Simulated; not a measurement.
# CH6B2S: atomisation energy in Python

How much energy holds CH6B2S together? The task is an atomisation energy, for CH6B2S. SMILES: BBSC.

Computed with an electronic-structure code, driven from Python. Level of theory: PBE0/def2-TZVPP.

**1. Starting point**

Bond lengths: B1–B2 1.657 Å, B2–S3 1.887 Å, S3–C4 1.820 Å, B1–H5 1.181 Å, B1–H6 1.181 Å, B2–H7 1.181 Å, C4–H8 1.109 Å, C4–H9 1.110 Å, C4–H10 1.110 Å. Angles: B1–B2–S3 120.1°, B1–B2–H7 119.9°, S3–B2–H7 119.9°, B2–B1–H5 120.0°, B2–B1–H6 120.0°, H5–B1–H6 120.0°, B2–S3–C4 94.2°, S3–C4–H8 108.9°, S3–C4–H9 110.3°, S3–C4–H10 110.3°, H8–C4–H9 108.7°, H8–C4–H10 108.7°, H9–C4–H10 109.9°.

Input file ch6b2s.xyz:

```xyz
10

B     1.92590    0.37230   -0.23250
B     0.72550   -0.74870   -0.44910
S    -0.91060   -0.24350   -1.24150
C    -1.70560    0.16950    0.34270
H     1.75590    1.49270   -0.56550
H     2.94930    0.05260    0.26230
H     0.89640   -1.86780   -0.11280
H    -2.74340    0.50890    0.14710
H    -1.15240    0.98850    0.84890
H    -1.74100   -0.72470    1.00020
```

**2. The code**

The input, tae_ch6b2s.py:

```python
'''Atomisation energy of CH6B2S at the given geometry.'''

from collections import Counter

import dft as az

BASIS_SET = 'def2-TZVPP'
XC = 'PBE0'


def single_point(molecule, charge=0, unpaired=0):
    calc = molecule.calculation().basis(gaussian=BASIS_SET).functional(XC)
    if charge:
        calc = calc.charge(charge)
    if unpaired:
        calc = calc.spin('collinear', total=unpaired)
    report = calc.run(threads=1).report
    if report['published_state_doubts']:
        print('  doubts:', report['published_state_doubts'])
    return report['free_energy_ev']


def main() -> None:
    mol = az.Crystal.molecule_from_extxyz('ch6b2s.xyz')

    # Hund ground states
    unpaired = {'B': 1, 'S': 2, 'C': 2, 'H': 1}
    counts = Counter(site.symbol for site in mol.cartesian_sites)
    atom_energy = {s: single_point(az.Crystal.molecule().atom(s, (0, 0, 0)), 0, unpaired[s]) for s in counts}
    whole = single_point(mol, 0, 0)
    for s, e in atom_energy.items():
        print(f'{s:2s} x{counts[s]}  {e:14.5f} eV')
    print(f'CH6B2S: {whole:.5f} eV')
    split = sum(counts[s] * e for s, e in atom_energy.items()) - whole
    print(f'atomisation energy (no zero-point term): {96.485332 * split:.1f} kJ/mol, {split / sum(counts.values()):.3f} eV an atom')


if __name__ == '__main__':
    main()
```

**3. The input behind the calls**

The engine receives this input (first run):

```yaml
crystal:
  periodic: [false, false, false]
  atoms:
    - { symbol: B, position_ang: [0.0, 0.0, 0.0] }
basis:
  gaussian:
    orbitals: def2-TZVPP
hamiltonian:
  xc: pbe0
magnetization:
  spin_polarized: true
  initial_magnetization: 1.0
```

**4. Launch**

The run is started by

```bash
$ python tae_ch6b2s.py
```

The log of the run:

```text
B  x2      -669.89743 eV
S  x1    -10829.41727 eV
C  x1     -1028.73662 eV
H  x6       -13.63389 eV
CH6B2S: -13314.62327 eV
atomisation energy (no zero-point term): 3364.6 kJ/mol, 3.487 eV an atom
```

It took 7.9 s on 1 thread of Intel Xeon Platinum 8488C (Sapphire Rapids), shared host; peak memory 0.42 GiB.

**5. Inputs of later runs**

The engine's inputs for some of the other runs:

Run 2, against run 1:

```diff
@@ -4 +4 @@
-    - { symbol: B, position_ang: [0.0, 0.0, 0.0] }
+    - { symbol: S, position_ang: [0.0, 0.0, 0.0] }
@@ -12 +12 @@
-  initial_magnetization: 1.0
+  initial_magnetization: 2.0
```

Run 4, against run 1:

```diff
@@ -4 +4 @@
-    - { symbol: B, position_ang: [0.0, 0.0, 0.0] }
+    - { symbol: H, position_ang: [0.0, 0.0, 0.0] }
```

Run 5, against run 1:

```diff
@@ -4 +4,10 @@
-    - { symbol: B, position_ang: [0.0, 0.0, 0.0] }
+    - { symbol: B, position_ang: [1.9259, 0.3723, -0.2325] }
+    - { symbol: B, position_ang: [0.7255, -0.7487, -0.4491] }
+    - { symbol: S, position_ang: [-0.9106, -0.2435, -1.2415] }
+    - { symbol: C, position_ang: [-1.7056, 0.1695, 0.3427] }
+    - { symbol: H, position_ang: [1.7559, 1.4927, -0.5655] }
+    - { symbol: H, position_ang: [2.9493, 0.0526, 0.2623] }
+    - { symbol: H, position_ang: [0.8964, -1.8678, -0.1128] }
+    - { symbol: H, position_ang: [-2.7434, 0.5089, 0.1471] }
+    - { symbol: H, position_ang: [-1.1524, 0.9885, 0.8489] }
+    - { symbol: H, position_ang: [-1.741, -0.7247, 1.0002] }
@@ -10,3 +18,0 @@
-magnetization:
-  spin_polarized: true
-  initial_magnetization: 1.0
```

Lines on the test bed's own set-up are left out of the output.

**6. The runs side by side**

From the records of these 5 runs:

```tsv
run	system	unpaired or total moment	energy (eV)	<S²>	SCF cycles	CPU time (s)
1	B	1	-669.8974	0.75	12	0.13
2	S	2	-10829.4173	2.00	13	0.26
3	C	2	-1028.7366	2.00	11	0.12
4	H	1	-13.6339	0.75	8	0.04
5	CH6B2S	not set	-13314.6233	0.00	18	6.8
```

Totals carry meaning only in balanced differences at one level of theory.

**7. What came out**

```
                         quantity          value
atomisation energy, no zero point  3364.6 kJ/mol
                    runs compared              5
```

Zero-point motion and spin-orbit terms of the atoms are left out, and both would lower it. 3364.6 kJ/mol from the electronic energies, without the zero-point term. The geometry is a force-field or estimated start, not a minimum of this method, and the basis set is short of its limit. All parts are taken at fixed geometry, without zero-point energy.
